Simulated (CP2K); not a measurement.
**CH3AlFN (SMILES [H]/N=[C](/F)[AlH2]) at AM1**

Aim: the vertical electron affinity of CH3AlFN at AM1, from 2 runs. 

The results are computed with CP2K 2026.2.

2 further runs of the same task are left out: 2 set aside as unsound or not needed.

### Step 1. The molecule

CH3AlFN has 7 atoms, charge 0, and is taken as a singlet. SMILES: `[H]/N=[C](/F)[AlH2]`. Geometry: a GFN2-xTB relaxation, a rough one for these elements and not checked as a minimum.

Bond lengths: N1–C2 1.261 Å, C2–F3 1.357 Å, C2–Al4 2.026 Å, N1–H5 1.020 Å, Al4–H6 1.549 Å, Al4–H7 1.548 Å. Angles: N1–C2–F3 115.1°, N1–C2–Al4 127.8°, F3–C2–Al4 117.1°, C2–N1–H5 113.4°, C2–Al4–H6 122.7°, C2–Al4–H7 113.1°, H6–Al4–H7 124.2°.

### Step 2. Energy and forces at AM1

The input, molecule.xyz:

```xyz
7

N      0.143090    -1.763220     0.068360
C      0.342220    -0.606370     0.528450
F      1.021140    -0.562640     1.702220
Al    -0.226510     1.164320    -0.274050
H     -0.369400    -1.765300    -0.813900
H      0.086090     2.525140     0.397220
H     -0.996630     1.008060    -1.608290
```

The input, job.inp:

```
&GLOBAL
   PROJECT_NAME job
   RUN_TYPE ENERGY_FORCE
   PRINT_LEVEL MEDIUM
&END GLOBAL

&FORCE_EVAL
   METHOD Quickstep
   &DFT
      CHARGE 0
      MULTIPLICITY 1
      &QS
         METHOD AM1
         EPS_DEFAULT 1.0E-10
         &SE
            &COULOMB
               CUTOFF [angstrom] 50
               RC_RANGE [angstrom] 0
            &END COULOMB
            &EXCHANGE
               CUTOFF [angstrom] 50
               RC_RANGE [angstrom] 0
            &END EXCHANGE
         &END SE
      &END QS
      &POISSON
         PERIODIC NONE
         POISSON_SOLVER ANALYTIC
      &END POISSON
      &SCF
         SCF_GUESS ATOMIC
         EPS_SCF 1.0E-07
         MAX_SCF 100
         ADDED_MOS 8
         &DIAGONALIZATION
            ALGORITHM STANDARD
         &END DIAGONALIZATION
         &MIXING
            METHOD DIRECT_P_MIXING
            ALPHA 0.4
         &END MIXING
      &END SCF
      &PRINT
         &MOMENTS
            PERIODIC F
            REFERENCE COM
            MAX_MOMENT 1
         &END MOMENTS
         &MO ON
            ENERGIES T
            OCCUPATION_NUMBERS T
            NDIGITS 6
            &EACH
               QS_SCF 0
            &END EACH
            ADD_LAST NUMERIC
         &END MO
         &HIRSHFELD OFF
         &END HIRSHFELD
      &END PRINT
   &END DFT
   &SUBSYS
      &CELL
         ABC [angstrom] 14 16.3 15.3
         PERIODIC NONE
      &END CELL
      &TOPOLOGY
         COORD_FILE_NAME molecule.xyz
         COORD_FILE_FORMAT XYZ
         &CENTER_COORDINATES
         &END CENTER_COORDINATES
      &END TOPOLOGY
   &END SUBSYS
   &PRINT
      &FORCES ON
      &END FORCES
   &END PRINT
&END FORCE_EVAL
```

Run with:

```bash
$ OMP_NUM_THREADS=1 cp2k.psmp job.inp > job.out
```

Output:

```text
CP2K| version string:                                       CP2K version 2026.2
[...]
 GLOBAL| Method name                                                        CP2K
[...]
 GLOBAL| Run type                                                   ENERGY_FORCE
[...]
                             - Atoms:                                          7
[...]
                             - Spherical basis functions:                     19
[...]
 Number of electrons:                                                         22
[...]
     1 P_Mix/Diag. 0.40E+00    0.0     0.71801317       -28.6106275545 -2.86E+01
[...]
    22 DIIS/Diag.  0.32E-07    0.0     0.00000004       -33.4274207107  7.11E-15
  *** SCF run converged in    22 steps ***
  Core-core repulsion energy [eV]:                           1173.38821994667683
  Core Hamiltonian energy [eV]:                             -1474.21460930778721
  Two-electron integral energy [eV]:                        -1217.55997386506669
  Electronic energy [eV]:                                   -2082.99459624032079
  Total energy [eV]:                                         -909.60637629364373
  Atomic reference energy [eV]:                               909.47907995443450
  Heat of formation [kcal/mol]:                                -2.93552355174150
[...]
 SE_DIPOLE| Moment [Debye]          1.26812275      -2.48815458       1.93978016
 SE_DIPOLE| Derivative [a.u.]       0.00000000       0.00000000       0.00000000
 ENERGY| Total FORCE_EVAL ( QS ) energy [hartree]            -33.427420710706834
 FORCES| Atomic forces [hartree/bohr]
 FORCES|   Atom     x               y               z               |f|
 FORCES|      1 -2.16335681E-02 -3.75086283E-02 -4.09764003E-02   5.96152149E-02
 FORCES|      2  2.86109686E-04  6.74436326E-02  7.17661020E-03   6.78249893E-02
 FORCES|      3  2.98407621E-03  7.90533397E-03  5.94282286E-03   1.03303514E-02
 FORCES|      4  6.63114171E-04 -8.72725606E-03  5.09114722E-04   8.76720688E-03
 FORCES|      5  8.18947007E-03 -4.04072377E-03  1.36552646E-02   1.64274502E-02
 FORCES|      6 -5.26555005E-03 -2.77417510E-02 -1.18281706E-02   3.06143167E-02
 FORCES|      7  1.47763480E-02  2.66939254E-03  2.55207585E-02   2.96103906E-02
 FORCES| Sum    -2.67147415E-16  1.16573418E-15 -7.32053307E-16
 FORCES| Total atomic force                                       1.40221466E-15
[...]
```

Run time: 1.1 s. Hardware: 1 thread of Intel Xeon Platinum 8259CL at 2.50GHz (Skylake/Cascade Lake), shared host; peak memory 0.19 GiB.

### Step 3. The doublet anion

molecule.xyz is that of step 2.

The input, molecule.inp:

```
&GLOBAL
  PROJECT molecule
  RUN_TYPE ENERGY_FORCE
  PRINT_LEVEL MEDIUM
&END
&FORCE_EVAL
  METHOD QS
  &DFT
    CHARGE -1
    MULTIPLICITY 2
    LSD T
    &QS
      METHOD AM1
      EPS_DEFAULT 1.0E-10
      &SE
        &COULOMB
          CUTOFF [angstrom] 50
          RC_RANGE [angstrom] 0
        &END
        &EXCHANGE
          CUTOFF [angstrom] 50
          RC_RANGE [angstrom] 0
        &END
      &END
    &END
    &POISSON
      PERIODIC NONE
      POISSON_SOLVER ANALYTIC
    &END
    &SCF
      SCF_GUESS ATOMIC
      EPS_SCF 1.0E-07
      MAX_SCF 50
      &OT
        MINIMIZER DIIS
        PRECONDITIONER FULL_ALL
      &END
      &OUTER_SCF
        EPS_SCF 1.0E-07
        MAX_SCF 5
      &END
    &END
    &PRINT
      &MOMENTS
        PERIODIC F
        REFERENCE COM
        MAX_MOMENT 1
      &END
      &MO_CUBES
        NLUMO 1
        NHOMO -1
        WRITE_CUBE F
      &END
      &HIRSHFELD OFF
      &END
    &END
  &END
  # structure
  &SUBSYS
    # vacuum box
    &CELL
      ABC 14 16.3 15.3
      PERIODIC NONE
    &END
    &TOPOLOGY
      COORD_FILE_NAME molecule.xyz
      COORD_FILE_FORMAT XYZ
      &CENTER_COORDINATES
      &END
    &END
  &END
  &PRINT
    &FORCES ON
    &END
  &END
&END
```

Run with:

```bash
$ OMP_NUM_THREADS=1 cp2k.psmp -i molecule.inp -o molecule.out
```

Output:

```text
CP2K| version string:                                       CP2K version 2026.2
[...]
 GLOBAL| Method name                                                        CP2K
[...]
 GLOBAL| Run type                                                   ENERGY_FORCE
[...]
                             - Atoms:                                          7
[...]
                             - Spherical basis functions:                     19
[...]
 Number of electrons:                                                         12
[...]
     1 OT DIIS     0.15E+00    0.1     0.15068815       -29.8048048572 -2.98E+01
[...]
     9 OT DIIS     0.15E+00    0.0     0.00000008       -33.4997719935 -7.15E-12
  *** SCF run converged in     9 steps ***
  Core-core repulsion energy [eV]:                           1173.38821994667683
  Core Hamiltonian energy [eV]:                             -1498.06409586739483
  Two-electron integral energy [eV]:                        -1173.79855780223215
  Electronic energy [eV]:                                   -2084.96337476851113
  Total energy [eV]:                                         -911.57515482183396
  Atomic reference energy [eV]:                               909.47907995443450
  Heat of formation [kcal/mol]:                               -48.33663856861175
[...]
 SE_DIPOLE| Moment [Debye]         -0.83467005       2.51499626      -1.19286651
 SE_DIPOLE| Derivative [a.u.]       0.00000000       0.00000000       0.00000000
 *** WARNING in qs_scf_post_se.F:140 :: Printing of MO cube files not ***
 *** implemented for Semi-Empirical method.                           ***
 ENERGY| Total FORCE_EVAL ( QS ) energy [hartree]            -33.499771993485503
 FORCES| Atomic forces [hartree/bohr]
 FORCES|   Atom     x               y               z               |f|
 FORCES|      1 -2.14407023E-02 -4.82074699E-02 -4.17300664E-02   6.72685834E-02
 FORCES|      2 -2.09875108E-03  8.07256161E-02  4.47795223E-03   8.08769554E-02
 FORCES|      3  4.20663384E-03  4.74987634E-03  7.72028311E-03   9.99299078E-03
 FORCES|      4  1.03475351E-03 -1.22433763E-02  6.16843750E-04   1.23024987E-02
 FORCES|      5  9.12777170E-03 -4.59136142E-04  1.56268188E-02   1.81031624E-02
 FORCES|      6 -5.42583130E-03 -2.78825383E-02 -1.20492193E-02   3.08554577E-02
 FORCES|      7  1.45961256E-02  3.31702816E-03  2.53373878E-02   2.94284349E-02
 FORCES| Sum    -2.51534904E-16  4.99600361E-16  1.52655666E-16
 FORCES| Total atomic force                                       5.79805210E-16
[...]
```

Run time: 3 s. Hardware: 1 thread of Intel Xeon Platinum 8259CL at 2.50GHz (Skylake/Cascade Lake), shared host; peak memory 0.18 GiB.

### Step 4. Outcome

Level: AM1.

| quantity | value |
| --- | --- |
| singlet CH3AlFN: total energy | -33.42742 Eh |
| singlet CH3AlFN: dipole moment | 3.40 D |
| singlet CH3AlFN: HOMO energy | -10.03 eV |
| singlet CH3AlFN: LUMO energy | -1.75 eV |
| singlet CH3AlFN: HOMO–LUMO gap | 8.28 eV |
| singlet CH3AlFN: heat of formation at this unrelaxed shape | -2.9 kcal/mol |
| singlet CH3AlFN: largest force on an atom | 3.488 eV/Å |
| doublet anion: total energy | -33.49977 Eh |
| doublet anion: heat of formation at this unrelaxed shape | -48.3 kcal/mol |
| doublet anion: largest force on an atom | 4.159 eV/Å |
| vertical electron affinity (to the doublet anion) | 1.969 eV |

What this shows: At fixed nuclei the extra electron is bound by 1.97 eV (190 kJ/mol). The largest force (singlet CH3AlFN) is 3.49 eV/Å: the shape isn't a stationary point for this species at this level. A minimal valence basis can't be trusted even for the sign of an electron affinity.
